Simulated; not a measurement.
# Ta: one candidate structure, part 2 of 2

Aim: relax Ta from this start, dhcp type (P6_3/mmc, No. 194), and see where it ends.

DFT PBEsol, scalar-relativistic, plane waves, PAW. Earlier steps stand in the parts before.

## Step 4: Relaxing cell and atoms (candidate A)

The input, input.yaml:

```yaml
crystal:
  lattice:
    - [2.9164637978, 0.0, 0.0]
    - [-1.4582318989, 2.5257317381, 0.0]
    - [0.0, 0.0, 9.8410845516]
  atoms:
    - { symbol: Ta, position: [0.0, 0.0, 0.0] }
    - { symbol: Ta, position: [0.0, 0.0, 0.5] }
    - { symbol: Ta, position: [0.3333333333, 0.6666666667, 0.75] }
    - { symbol: Ta, position: [0.6666666667, 0.3333333333, 0.25] }
basis:
  ecutwfc: 420
kpoints:
  mp_grid: { grid: [18, 18, 6] }
hamiltonian:
  xc: pbesol
scf:
  occupations: { method: gaussian, width: 0.1 }
output:
  forces: true
  stress: true
  eigenvalues: true
relax:
  adjacent_minimum: "off"
  f_tol: 0.01
  max_steps: 80
  cell: { stress_tol: 0.05 }
```

The log of the run:

```text
Warning: RAYON_NUM_THREADS=1 ignored (pool sized by the plan → 1); use --threads N
Engine: dft, x86_64-unknown-linux-gnu
Pseudopotentials: kind: paw
Pseudopotential: Ta, paw, valence charge 13, recommended cutoff 420 eV (normal), Ta.paw
Functional definition: PBEsol
  exchange = pbesol_x
  correlation = pbesol_c
Crystal: 4 atoms, lattice volume = 72.491 Å³
Basis set: ecut = 420 eV, 1389 PW (Γ), exchange–correlation on 40×40×144 points (8 copies of the dense FFT grid, shifted against one another)
Bands: 32, of which v1, the nominal top of the filled ones, is band 26 counted from 1 (25 counted from 0)
Symmetry: 24 space group operations
Space group: P63/mmc (ITA 194), of the structure as read, at distance tolerance 4.2e-5 Å
k-points: 148 of 1944
Non-local potential: Ta, projectors of the file, l = 0: 3, l = 1: 2, l = 2: 2, l = 3: 1
PAW form: soft (Blöchl's): semilocal exchange-correlation on the pseudo side does not see the compensation charge
PAW frozen core: Ta, regenerated for the run's functional, and the local potential with it (the file was generated under x = pbe(κ = 0.804, μ = 0.2195149727645171), c = pbe(β = 0.06672455060314922))
PAW one-centre angular grid: Ta, 590 points (default); XC on 64 Gauss nodes
Initial density: superposition of atomic densities (neutral atoms: chi_scale 0, normalization atom), corrected by the library's trained network
Initial wavefunctions: pseudopotential atomic-orbital guess
Functional: x = pbesol(κ = 0.804, μ = 0.12345679012345678), c = pbesol(β = 0.046)
SCF iter   1: F=—  HF=-39224.912503 eV  |F-HF|=—  |Δ(HF+E_count)|=         —  Δρ=5.46e-3  dr2=5.09e-2  ethr=1.77e-3  ⟨swp⟩=4.3  Hψ=18534  notcnv=0
preconditioner: auto → Kerker (q_TF=auto, 2.581 Å⁻¹)  [metal: Δε(μ)=0.010 eV  Ē_g=4.023 eV  σ=0.100 eV  W_gap=0.05  n_scr=26 (ndim 8)  ℏωp=19.5 eV  f_vac=0.000  D(μ)=3.89/eV (n_scr^D=38)]
SCF iter   2: F=—  HF=-39224.907586 eV  |F-HF|=—  |Δ(HF+E_count)|=   4.92e-3  Δρ=3.01e-3  dr2=1.29e-2  ethr=9.78e-5  ⟨swp⟩=1.0  Hψ=5920  notcnv=0  defer=1
SCF iter   3: F=—  HF=-39224.905990 eV  |F-HF|=—  |Δ(HF+E_count)|=   1.60e-3  Δρ=4.49e-4  dr2=1.36e-4  ethr=2.48e-5  ⟨swp⟩=1.7  Hψ=4880  notcnv=0  defer=1
SCF iter   4: F=—  HF=-39224.905946 eV  |F-HF|=—  |Δ(HF+E_count)|=   4.39e-5  Δρ=7.61e-5  dr2=4.08e-6  ethr=2.61e-7  ⟨swp⟩=2.0  Hψ=6035  notcnv=0  defer=1
SCF iter   5: F=—  HF=-39224.905941 eV  |F-HF|=—  |Δ(HF+E_count)|=   4.89e-6  Δρ=1.54e-5  dr2=9.58e-8  ethr=7.84e-9  ⟨swp⟩=2.0  Hψ=5921  notcnv=0  defer=1
SCF iter   6: F=-39224.905941 eV  HF=-39224.905941 eV  |F-HF|=6.77e-10  |Δ(HF+E_count)|=   8.03e-9  Δρ=2.36e-6  dr2=2.89e-9  ethr=1.84e-10  ⟨swp⟩=4.6  Hψ=17502  notcnv=0
SCF 1 converged in 6 iterations: F = -39224.905941 eV  dr2 = 2.89e-9
relax step   1: F+E_penalty+E_count = -39224.90594096 eV  Δ(F+E_penalty+E_count) = +0.000e0 eV  max|allowed force component| = 2.313e-17 eV/Å  Δτ_max = 0.0000 Å  P = +0.530 GPa  Ω = 72.491 Å³  (6 SCF iters, dr2 threshold 1.00e-7 eV, accepted)
Crystal: 4 atoms, lattice volume = 73.475 Å³
Basis set: ecut = 420 eV, 1437 PW (Γ), exchange–correlation on 40×40×144 points (8 copies of the dense FFT grid, shifted against one another)
Initial density: handed on by an earlier stage of this run
Initial wavefunctions: those handed on with the density
iter 1 solved again at ethr=6.37e-6 eV; its pass at ethr=3.10e-3 eV (dr2=3.31e-3 eV) is discarded
SCF iter   1: F=—  HF=-39224.904004 eV  |F-HF|=—  |Δ(HF+E_count)|=         —  Δρ=2.17e-3  dr2=3.08e-3  ethr=6.37e-6  ⟨swp⟩=2.3  Hψ=27957  notcnv=0
preconditioner: auto → Kerker (q_TF=auto, 2.576 Å⁻¹)  [metal: Δε(μ)=0.006 eV  Ē_g=3.982 eV  σ=0.100 eV  W_gap=0.03  n_scr=26 (ndim 8)  ℏωp=19.4 eV  f_vac=0.000  D(μ)=4.25/eV (n_scr^D=52)]
SCF iter   2: F=—  HF=-39224.903365 eV  |F-HF|=—  |Δ(HF+E_count)|=   6.39e-4  Δρ=1.26e-3  dr2=1.09e-3  ethr=5.92e-6  ⟨swp⟩=1.0  Hψ=4736  notcnv=0
SCF iter   3: F=—  HF=-39224.903009 eV  |F-HF|=—  |Δ(HF+E_count)|=   3.57e-4  Δρ=1.23e-4  dr2=6.48e-6  ethr=2.09e-6  ⟨swp⟩=2.1  Hψ=5845  notcnv=0
SCF iter   4: F=—  HF=-39224.903018 eV  |F-HF|=—  |Δ(HF+E_count)|=   9.75e-6  Δρ=1.53e-5  dr2=6.45e-8  ethr=1.25e-8  ⟨swp⟩=2.9  Hψ=9065  notcnv=0
iter 5 did not close the SCF: its close was put off for the readings that it lacked (scf_convergence_deferred on its scf_iter line)
SCF iter   5: F=-39224.903018 eV  HF=-39224.903018 eV  |F-HF|=3.64e-10  |Δ(HF+E_count)|=   9.77e-9  Δρ=1.85e-6  dr2=1.02e-9  ethr=1.24e-10  ⟨swp⟩=2.5  Hψ=7436  notcnv=0
SCF iter   6: F=-39224.903018 eV  HF=-39224.903018 eV  |F-HF|=7.28e-12  |Δ(HF+E_count)|=  4.22e-10  Δρ=2.42e-7  dr2=2.73e-11  ethr=1.96e-12  ⟨swp⟩=1.4  Hψ=11277  notcnv=0
SCF 2 converged in 6 iterations: F = -39224.903018 eV  dr2 = 2.73e-11
relax step   2: F+E_penalty+E_count = -39224.90301845 eV  Δ(F+E_penalty+E_count) = +2.923e-3 eV  max|allowed force component| = 2.602e-17 eV/Å  Δτ_max = 0.0000 Å  P = -2.197 GPa  Ω = 73.475 Å³  energy of the carried Pulay correction = -3.444e-4 eV  (6 SCF iters, dr2 threshold 4.00e-7 eV, rejected (line search))
Crystal: 4 atoms, lattice volume = 72.734 Å³
Basis set: ecut = 420 eV, 1413 PW (Γ), exchange–correlation on 40×40×144 points (8 copies of the dense FFT grid, shifted against one another)
iter 1 solved again at ethr=9.30e-7 eV; its pass at ethr=3.10e-3 eV (dr2=4.83e-4 eV) is discarded
SCF iter   1: F=—  HF=-39224.909117 eV  |F-HF|=—  |Δ(HF+E_count)|=         —  Δρ=9.57e-4  dr2=5.87e-4  ethr=9.30e-7  ⟨swp⟩=2.9  Hψ=27474  notcnv=0
preconditioner: auto → Kerker (q_TF=auto, 2.580 Å⁻¹)  [metal: Δε(μ)=0.002 eV  Ē_g=4.015 eV  σ=0.100 eV  W_gap=0.01  n_scr=26 (ndim 8)  ℏωp=19.5 eV  f_vac=0.000  D(μ)=3.97/eV (n_scr^D=50)]
SCF iter   2: F=—  HF=-39224.909013 eV  |F-HF|=—  |Δ(HF+E_count)|=   1.04e-4  Δρ=5.59e-4  dr2=2.08e-4  ethr=9.30e-7  ⟨swp⟩=1.0  Hψ=4736  notcnv=0
SCF iter   3: F=—  HF=-39224.908949 eV  |F-HF|=—  |Δ(HF+E_count)|=   6.33e-5  Δρ=5.51e-5  dr2=1.40e-6  ethr=4.01e-7  ⟨swp⟩=2.2  Hψ=5912  notcnv=0
SCF iter   4: F=—  HF=-39224.908953 eV  |F-HF|=—  |Δ(HF+E_count)|=   3.43e-6  Δρ=6.85e-6  dr2=1.51e-8  ethr=2.69e-9  ⟨swp⟩=3.0  Hψ=9248  notcnv=0
SCF iter   5: F=—  HF=-39224.908953 eV  |F-HF|=—  |Δ(HF+E_count)|=  4.00e-10  Δρ=1.01e-6  dr2=4.86e-10  ethr=2.90e-11  ⟨swp⟩=1.9  Hψ=5973  notcnv=0
SCF iter   6: F=-39224.908953 eV  HF=-39224.908953 eV  |F-HF|=7.28e-12  |Δ(HF+E_count)|=  1.46e-11  Δρ=1.83e-7  dr2=2.34e-11  ethr=1.00e-12  ⟨swp⟩=5.1  Hψ=15986  notcnv=0
SCF 3 converged in 6 iterations: F = -39224.908953 eV  dr2 = 2.34e-11
relax step   3: F+E_penalty+E_count = -39224.90895280 eV  Δ(F+E_penalty+E_count) = -3.012e-3 eV  max|allowed force component| = 2.833e-17 eV/Å  Δτ_max = 0.0000 Å  P = -0.184 GPa  Ω = 72.734 Å³  energy of the carried Pulay correction = -8.642e-5 eV  (6 SCF iters, accepted)
Crystal: 4 atoms, lattice volume = 72.653 Å³
iter 1 solved again at ethr=1.24e-7 eV; its pass at ethr=3.10e-3 eV (dr2=6.42e-5 eV) is discarded
SCF iter   1: F=—  HF=-39224.909235 eV  |F-HF|=—  |Δ(HF+E_count)|=         —  Δρ=3.86e-4  dr2=1.02e-4  ethr=1.24e-7  ⟨swp⟩=3.2  Hψ=25690  notcnv=0
preconditioner: auto → Kerker (q_TF=auto, 2.580 Å⁻¹)  [metal: Δε(μ)=0.004 eV  Ē_g=4.020 eV  σ=0.100 eV  W_gap=0.02  n_scr=26 (ndim 8)  ℏωp=19.5 eV  f_vac=0.000  D(μ)=4.06/eV (n_scr^D=52)]
SCF iter   2: F=—  HF=-39224.909218 eV  |F-HF|=—  |Δ(HF+E_count)|=   1.76e-5  Δρ=2.24e-4  dr2=3.52e-5  ethr=1.24e-7  ⟨swp⟩=1.1  Hψ=4772  notcnv=0
SCF iter   3: F=—  HF=-39224.909206 eV  |F-HF|=—  |Δ(HF+E_count)|=   1.23e-5  Δρ=2.24e-5  dr2=2.51e-7  ethr=6.77e-8  ⟨swp⟩=2.1  Hψ=5871  notcnv=0
iter 4 did not close the SCF: its close was put off for the readings that it lacked (scf_convergence_deferred on its scf_iter line)
SCF iter   4: F=-39224.909205 eV  HF=-39224.909205 eV  |F-HF|=6.77e-10  |Δ(HF+E_count)|=   6.39e-8  Δρ=3.78e-6  dr2=4.38e-9  ethr=4.83e-10  ⟨swp⟩=2.3  Hψ=7160  notcnv=0
iter 5 did not close the SCF: its close was put off for the readings that it lacked (scf_convergence_deferred on its scf_iter line)
SCF iter   5: F=-39224.909205 eV  HF=-39224.909205 eV  |F-HF|=1.46e-11  |Δ(HF+E_count)|=  7.13e-10  Δρ=3.76e-7  dr2=6.15e-11  ethr=8.43e-12  ⟨swp⟩=2.4  Hψ=7788  notcnv=0
SCF iter   6: F=-39224.909205 eV  HF=-39224.909205 eV  |F-HF|=1.46e-11  |Δ(HF+E_count)|=  7.28e-12  Δρ=6.37e-8  dr2=2.43e-12  ethr=1.00e-12  ⟨swp⟩=1.2  Hψ=10355  notcnv=0
SCF 4 converged in 6 iterations: F = -39224.909205 eV  dr2 = 2.43e-12
relax step   4: F+E_penalty+E_count = -39224.90920547 eV  Δ(F+E_penalty+E_count) = -2.527e-4 eV  max|allowed force component| = 4.337e-17 eV/Å  Δτ_max = 0.0000 Å  P = +0.038 GPa  Ω = 72.653 Å³  energy of the carried Pulay correction = -5.878e-5 eV  (6 SCF iters, dr2 threshold 2.43e-7 eV, accepted)
Crystal: 4 atoms, lattice volume = 72.667 Å³
iter 1 solved again at ethr=5.66e-10 eV; its pass at ethr=3.10e-3 eV (dr2=2.94e-7 eV) is discarded
SCF iter   1: F=—  HF=-39224.909199 eV  |F-HF|=—  |Δ(HF+E_count)|=         —  Δρ=2.64e-5  dr2=4.57e-7  ethr=5.66e-10  ⟨swp⟩=3.1  Hψ=25742  notcnv=0
preconditioner: auto → Kerker (q_TF=auto, 2.580 Å⁻¹)  [metal: Δε(μ)=0.003 eV  Ē_g=4.020 eV  σ=0.100 eV  W_gap=0.02  n_scr=26 (ndim 8)  ℏωp=19.5 eV  f_vac=0.000  D(μ)=4.06/eV (n_scr^D=52)]
SCF iter   2: F=—  HF=-39224.909203 eV  |F-HF|=—  |Δ(HF+E_count)|=   4.70e-6  Δρ=1.53e-5  dr2=1.58e-7  ethr=5.66e-10  ⟨swp⟩=1.1  Hψ=4745  notcnv=0
iter 3 did not close the SCF: its close was put off for the readings that it lacked (scf_convergence_deferred on its scf_iter line)
SCF iter   3: F=-39224.909203 eV  HF=-39224.909203 eV  |F-HF|=3.71e-10  |Δ(HF+E_count)|=   5.20e-8  Δρ=1.55e-6  dr2=1.26e-9  ethr=3.04e-10  ⟨swp⟩=2.1  Hψ=5810  notcnv=0
iter 4 did not close the SCF: its close was put off for the readings that it lacked (scf_convergence_deferred on its scf_iter line)
SCF iter   4: F=-39224.909203 eV  HF=-39224.909203 eV  |F-HF|=1.46e-11  |Δ(HF+E_count)|=  4.07e-10  Δρ=2.62e-7  dr2=1.95e-11  ethr=2.43e-12  ⟨swp⟩=2.8  Hψ=8772  notcnv=0
iter 5 did not close the SCF: its close was put off for the readings that it lacked (scf_convergence_deferred on its scf_iter line)
SCF iter   5: F=-39224.909203 eV  HF=-39224.909203 eV  |F-HF|=7.28e-12  |Δ(HF+E_count)|=    0.00e0  Δρ=3.51e-8  dr2=4.13e-13  ethr=1.00e-12  ⟨swp⟩=1.0  Hψ=4736  notcnv=0
iter 6 did not close the SCF: its close was put off for the readings that it lacked (scf_convergence_deferred on its scf_iter line)
SCF iter   6: F=-39224.909203 eV  HF=-39224.909203 eV  |F-HF|=0.00e0  |Δ(HF+E_count)|=  7.28e-12  Δρ=5.60e-9  dr2=2.15e-14  ethr=1.00e-12  ⟨swp⟩=1.0  Hψ=4736  notcnv=0
SCF iter   7: F=-39224.909203 eV  HF=-39224.909203 eV  |F-HF|=7.28e-12  |Δ(HF+E_count)|=  7.28e-12  Δρ=9.35e-10  dr2=5.34e-16  ethr=1.00e-12  ⟨swp⟩=1.0  Hψ=10064  notcnv=0
SCF 5 converged in 7 iterations: F = -39224.909203 eV  dr2 = 5.34e-16
relax step   5: F+E_penalty+E_count = -39224.90920317 eV  Δ(F+E_penalty+E_count) = +2.306e-6 eV  max|allowed force component| = 4.973e-17 eV/Å  Δτ_max = 0.0000 Å  P = -0.000 GPa  Ω = 72.667 Å³  energy of the carried Pulay correction = -6.353e-5 eV  (7 SCF iters, dr2 threshold 7.65e-9 eV, accepted)
Initial wavefunctions: pseudopotential atomic-orbital guess (no wavefunctions were taken with the density)
iter 1 solved again at ethr=1.29e-8 eV; its pass at ethr=3.10e-3 eV (dr2=6.70e-6 eV) is discarded
SCF iter   1: F=—  HF=-39224.909287 eV  |F-HF|=—  |Δ(HF+E_count)|=         —  Δρ=6.13e-5  dr2=7.50e-8  ethr=1.29e-8  ⟨swp⟩=3.5  Hψ=32915  notcnv=0
SCF iter   2: F=—  HF=-39224.909292 eV  |F-HF|=—  |Δ(HF+E_count)|=   5.03e-6  Δρ=3.12e-5  dr2=1.97e-8  ethr=1.44e-10  ⟨swp⟩=1.9  Hψ=5533  notcnv=0
iter 3 did not close the SCF: its close was put off for the readings that it lacked (scf_convergence_deferred on its scf_iter line)
SCF iter   3: F=-39224.909292 eV  HF=-39224.909292 eV  |F-HF|=1.46e-11  |Δ(HF+E_count)|=   1.14e-8  Δρ=3.57e-7  dr2=2.13e-11  ethr=3.79e-11  ⟨swp⟩=1.0  Hψ=4736  notcnv=0
iter 4 did not close the SCF: its close was put off for the readings that it lacked (scf_convergence_deferred on its scf_iter line)
SCF iter   4: F=-39224.909292 eV  HF=-39224.909292 eV  |F-HF|=2.91e-11  |Δ(HF+E_count)|=  1.46e-11  Δρ=8.99e-8  dr2=1.67e-12  ethr=1.00e-12  ⟨swp⟩=1.8  Hψ=5079  notcnv=0
iter 5 did not close the SCF: its close was put off for the readings that it lacked (scf_convergence_deferred on its scf_iter line)
SCF iter   5: F=-39224.909292 eV  HF=-39224.909292 eV  |F-HF|=7.28e-12  |Δ(HF+E_count)|=  2.91e-11  Δρ=1.50e-8  dr2=8.47e-14  ethr=1.00e-12  ⟨swp⟩=1.0  Hψ=4736  notcnv=0
iter 6 did not close the SCF: its close was put off for the readings that it lacked (scf_convergence_deferred on its scf_iter line)
SCF iter   6: F=-39224.909292 eV  HF=-39224.909292 eV  |F-HF|=7.28e-12  |Δ(HF+E_count)|=  7.28e-12  Δρ=3.63e-9  dr2=5.62e-15  ethr=1.00e-12  ⟨swp⟩=1.0  Hψ=4736  notcnv=0
SCF iter   7: F=-39224.909292 eV  HF=-39224.909292 eV  |F-HF|=1.46e-11  |Δ(HF+E_count)|=  7.28e-12  Δρ=9.36e-10  dr2=4.57e-16  ethr=1.00e-12  ⟨swp⟩=1.9  Hψ=10893  notcnv=0
SCF 6 converged in 7 iterations: F = -39224.909292 eV  dr2 = 4.57e-16
relax step   6: F+E_penalty+E_count = -39224.90929186 eV  Δ(F+E_penalty+E_count) = -8.869e-5 eV  max|allowed force component| = 5.667e-17 eV/Å  Δτ_max = 0.0000 Å  P = +0.001 GPa  Ω = 72.667 Å³  stress off target by 8.48e-3 GPa  SCF on the basis re-selected at this cell (its energy is not comparable with the rows above)  (7 SCF iters)
basis re-selected at this cell: Δ(F+E_penalty+E_count) = -8.869e-5 eV, ΔP = +0.001 GPa vs the last step (what re-selecting the basis moved, of the pressure what is left beyond the Pulay correction that the steps carried, after the strain that the cell walked since its last selection, with what the two solves' SCF thresholds leave and, on support functions, any second-order correction that the steps lacked; it is no measure of the basis error at this ecutwfc). This SCF's stress stands 8.48e-3 GPa from its target on what of the cell is left free (relax.cell.stress_tol is 5.00e-2 GPa) and its largest allowed force component is 5.67e-17 eV/Å (relax.f_tol is 1.00e-2 eV/Å): within both
SCF converged after 7 iterations
Free energy (F): -39224.909292 eV
Harris-Foulkes:  -39224.909292 eV  (|F-HF|=1.46e-11)
Internal energy: -39224.888991 eV  (E = F + TS)
E sigma→0 (E₀):  -39224.899141 eV
Entropy (-TS):   -0.020301 eV (-5.075 meV/atom)
Fermi energy:    18.703697 eV
--- Per-component energies (eV) ---
  E_band       = -429.506647
  E_kinetic    = 1464.031949
  E_local      = -2223.918035  (includes V_loc(G=0)·N_el)
  E_nonlocal   = 69.325476
  E_hartree    = 767.754740
  E_xc         = -867.409827
  E_vxc        = -814.529674  (∫ρ·V_xc dr)
  E_paw        = -33089.738015  (= ΣΔE_a)
  E_vpaw       = -459.926445  (= ΣTr[D̂ρ^β])
  E_aug_tail   = 0.000602  (compensation charges beyond the density's cutoff)
  E_ewald      = -5345.790467
  E_core_change = 0.854586  (= ΣΔE_core)
  E_smearing   = -0.020301  (= −TS)
  E_closure    = -0.000000  (closes the sum)
  Σ components = -39224.909292   (vs F -39224.909292, Δ=0.00e0)
--- Forces (eV/Å), atoms counted from 1 ---
  atom   1  Ta     0.00000000     0.00000000     0.00000000
  atom   2  Ta     0.00000000     0.00000000     0.00000000
  atom   3  Ta    -0.00000000     0.00000000     0.00000000
  atom   4  Ta    -0.00000000    -0.00000000    -0.00000000
  max |Σ_I F_I| component: 9.25e-18 eV/Å
--- Stress (GPa, compression-positive) ---
       -0.002627       0.000000      -0.000000
       -0.000000      -0.002627      -0.000000
       -0.000000      -0.000000       0.008481
  P = ⅓ Tr σ = 0.0011 GPa (0.011 kbar)
--- Band table (eV; the first three rows and the last of 148) ---
  k-point 0: bands = ["-48.7892", "-48.7741", "-48.6727", "-48.6573", "-15.8180", "-15.3599", "-15.2815", "-14.8291", "-14.8291", "-14.8031", "-14.8031", "-14.7878", "-14.6991", "-14.6991", "-14.6724", "-14.6724", "10.4118", "12.3901", "12.4296", "13.8011", "17.7215", "17.7234", "18.5538", "19.0603", "19.0603", "19.0695", "19.1570", "19.1570", "19.5847", "19.5847", "19.7121", "19.7121"]
  k-point 1: bands = ["-48.7883", "-48.7753", "-48.6715", "-48.6582", "-15.8017", "-15.4579", "-15.1812", "-14.8276", "-14.8276", "-14.8066", "-14.8053", "-14.8053", "-14.6969", "-14.6969", "-14.6739", "-14.6739", "10.4794", "11.9000", "12.8877", "13.7793", "17.7411", "17.8252", "18.5085", "18.9425", "19.0790", "19.0790", "19.1715", "19.1715", "19.5607", "19.5607", "19.6806", "19.6806"]
  k-point 2: bands = ["-48.7858", "-48.7783", "-48.6684", "-48.6608", "-15.7537", "-15.5757", "-15.0569", "-14.8611", "-14.8235", "-14.8235", "-14.8107", "-14.8107", "-14.6914", "-14.6914", "-14.6782", "-14.6782", "10.6784", "11.4147", "13.2769", "13.7036", "17.9147", "18.0010", "18.3818", "18.6202", "19.1285", "19.1285", "19.1969", "19.1969", "19.5189", "19.5189", "19.6041", "19.6041"]
  k-point 147: bands = ["-48.6801", "-48.6801", "-48.5784", "-48.5784", "-15.6235", "-15.6235", "-15.5192", "-15.5192", "-15.5089", "-15.5089", "-15.3700", "-15.3700", "-15.0643", "-15.0643", "-15.0150", "-15.0150", "15.8012", "15.8012", "16.3612", "16.3612", "16.6332", "16.6332", "16.7823", "16.7823", "18.1047", "18.1047", "18.1796", "18.1796", "20.2266", "20.2266", "21.3200", "21.3200"]
--- Relaxed structure (5 steps of the walk, 4 accepted, 1 SCFs on fresh bases) ---
  F+E_penalty+E_count = -39224.90929186 eV   max|allowed force component| = 5.667e-17 eV/Å   (the final SCF, on the basis selected at the relaxed cell)
  cell:  # Å, volume = 72.6668 Å³
    - [2.906108128133928, -4.883256028504155e-34, -3.2513739654143467e-19]
    - [-1.453054064066964, 2.5167634651084243, 1.6256869827071702e-19]
    - [-1.0971178907390853e-18, -1.2121506243592494e-33, 9.935319660156683]
  atoms:
    - { symbol: Ta, position: [-1.1984691748292709e-35, 7.942953699855663e-37, 2.038573101251527e-37] }
    - { symbol: Ta, position: [-2.407412430484045e-35, -5.321778978903302e-35, 0.49999999999999994] }
    - { symbol: Ta, position: [0.3333333333333333, 0.6666666666666667, 0.75] }
    - { symbol: Ta, position: [0.6666666666666667, 0.3333333333333333, 0.24999999999999997] }
```

It took 48 s on 1 thread of an x86-64 CPU, shared host; peak memory 0.58 GiB.

Step by step:

| step | E - E(step 1) (eV/cell) | largest force component (eV/Å) | pressure (GPa) | volume (Å³) |
| --- | --- | --- | --- | --- |
| 1 | 0.0000 | 0.0000 | 0.53 | 72.49 |
| 2 | 0.0029 | 0.0000 | -2.20 | 73.48 |
| 3 | -0.0030 | 0.0000 | -0.18 | 72.73 |
| 4 | -0.0033 | 0.0000 | 0.04 | 72.65 |
| 5 | -0.0033 | 0.0000 | 0.00 | 72.67 |
| 6 | -0.0034 | 0.0000 | 0.00 | 72.67 |

Step 1 is the start. Step 6 repeats the geometry before it on a plane-wave basis chosen anew for that cell, so its energy need not be comparable with the rows above. The walk judges its steps with a correction for the finite basis (Pulay term) that this column leaves out, so accepted steps can climb here and lower ones be refused.

|  | before | after | change |
| --- | --- | --- | --- |
| a (Å) | 2.916 | 2.906 | -0.4 % |
| b (Å) | 2.916 | 2.906 | -0.4 % |
| c (Å) | 9.841 | 9.935 | +1.0 % |
| volume (Å³/atom) | 18.12 | 18.17 | +0.2 % |
| shortest distance (Å) | 2.916 | 2.906 | -0.4 % |
| space group (0.01 Å) | P6_3/mmc | P6_3/mmc | same |

Forces and stress were held to the start's 24 operations: a distortion of lower symmetry was not tested.

## Step 5: Results

This closing draws on all 2 parts.

Rows marked E are candidates relaxed earlier by the same steps.

```
candidate                                 start  space group at the end  atoms  volume (Å³/atom)  energy above the lowest (meV/atom)  gap on the mesh (eV)
        A         dhcp type (P6_3/mmc, No. 194)                P6_3/mmc      4             18.17                                 0.0                  0.00
       E1  black phosphorus type (Cmce, No. 64)                    Fmmm      2             18.45                               150.4                  0.00
```

The lowest is A, in P6_3/mmc; E1 follows 150 meV/atom higher. Other structures, not tried here, may lie lower. The runs treat Ta without spin-orbit coupling.
